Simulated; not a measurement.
# C2H6AlF: the cost of one run

The runs use an electronic-structure code, Gaussian basis; PBE0-D4/def2-TZVP structures, single points in def2-TZVPP, no counterpoise correction.

Levels: SPW92, PBE-D4, BLYP-D4, r2SCAN-D4, B97M-V, PBE0-D4, B3LYP-D4, r2SCAN0-D4, BHLYP-D4, CAM-B3LYP-D4, wB97X-V, wB97M-V, B2PLYP, PBE-QIDH, RPA on PBE, Hartree-Fock, MP2, CCSD, CCSD(T).

Correlated methods freeze the cores. B3LYP uses VWN-RPA correlation. B2PLYP carries no dispersion term here.

94 further runs of the same task are left out: 94 set aside as unsound or not needed. Runs told in other sessions of the task aren't counted.

**1. The system as given**

The complex: 12 atoms, charge 0, spin multiplicity 1.

Atoms are counted from 1 here; the program's logs count them from 0.

Bond lengths: Al1–C2 1.942 Å, Al1–C3 1.942 Å, Al1–F4 1.721 Å, Al1–F6 2.086 Å, C2–H7 1.093 Å, C2–H8 1.095 Å, C2–H9 1.094 Å, C3–H10 1.095 Å, C3–H11 1.094 Å, C3–H12 1.093 Å, H5–F6 0.958 Å. Angles: C2–Al1–C3 126.5°, C2–Al1–F4 115.0°, C2–Al1–F6 104.8°, C3–Al1–F4 115.0°, C3–Al1–F6 104.8°, F4–Al1–F6 75.5°, Al1–C2–H7 112.2°, Al1–C2–H8 111.0°, Al1–C2–H9 111.6°, H7–C2–H8 107.2°, H7–C2–H9 107.8°, H8–C2–H9 106.7°, Al1–C3–H10 111.0°, Al1–C3–H11 111.6°, Al1–C3–H12 112.3°, H10–C3–H11 106.7°, H10–C3–H12 107.2°, H11–C3–H12 107.8° and more.

As a file:

```mol
C2H7AlF2
  3D, bonds by distance, orders not assigned

 12 11  0  0  0  0  0  0  0  0999 V2000
   -0.1700    0.2006    0.2105 Al  0  0
    1.7446    0.2417    0.5311 C   0  0
   -1.0503    0.0155   -1.5103 C   0  0
   -1.1289    0.9232    1.4436 F   0  0
   -1.2782   -0.6901    1.8264 H   0  0
   -0.8665   -1.4070    1.3419 F   0  0
    1.9881    0.1627    1.5940 H   0  0
    2.1840    1.1764    0.1674 H   0  0
    2.2577   -0.5718    0.0093 H   0  0
   -0.9302    0.9220   -2.1127 H   0  0
   -0.6265   -0.8083   -2.0926 H   0  0
   -2.1238   -0.1649   -1.4089 H   0  0
  1  2  8  0
  1  3  8  0
  1  4  8  0
  1  6  8  0
  2  7  8  0
  2  8  8  0
  2  9  8  0
  3 10  8  0
  3 11  8  0
  3 12  8  0
  5  6  8  0
M  END
```

Its parts: C₂H₆AlF holds atoms 1, 2, 3, 4, 7, 8, 9, 10, 11, 12; HF holds atoms 5, 6. Each part counts its atoms afresh in its own runs.

**2. Relaxing C₂H₆AlF alone**

Input file relax-a/in.yaml:

```yaml
crystal:
  periodic: [false, false, false]
  atoms:
    - {symbol: Al, position_ang: [-0.169993, 0.200553, 0.210531]}
    - {symbol: C, position_ang: [1.744648, 0.241733, 0.531141]}
    - {symbol: C, position_ang: [-1.050314, 0.015545, -1.510257]}
    - {symbol: F, position_ang: [-1.128929, 0.923205, 1.443583]}
    - {symbol: H, position_ang: [1.988141, 0.162702, 1.593990]}
    - {symbol: H, position_ang: [2.184041, 1.176447, 0.167434]}
    - {symbol: H, position_ang: [2.257738, -0.571806, 0.009327]}
    - {symbol: H, position_ang: [-0.930211, 0.922014, -2.112700]}
    - {symbol: H, position_ang: [-0.626504, -0.808309, -2.092554]}
    - {symbol: H, position_ang: [-2.123787, -0.164878, -1.408869]}
basis:
  gaussian: {orbitals: def2-TZVP}
hamiltonian: {xc: pbe0, dispersion: d4}
relax: {f_tol: 0.005, max_steps: 200}
```

Command:

```
$ dft run in.yaml --threads 8 --pin off --events-out ev --progress --plain --max-ram 19148MiB
```

**Question.** How long does this run take on 8 threads of Arm Neoverse V1, shared host?

About 8.5 s.
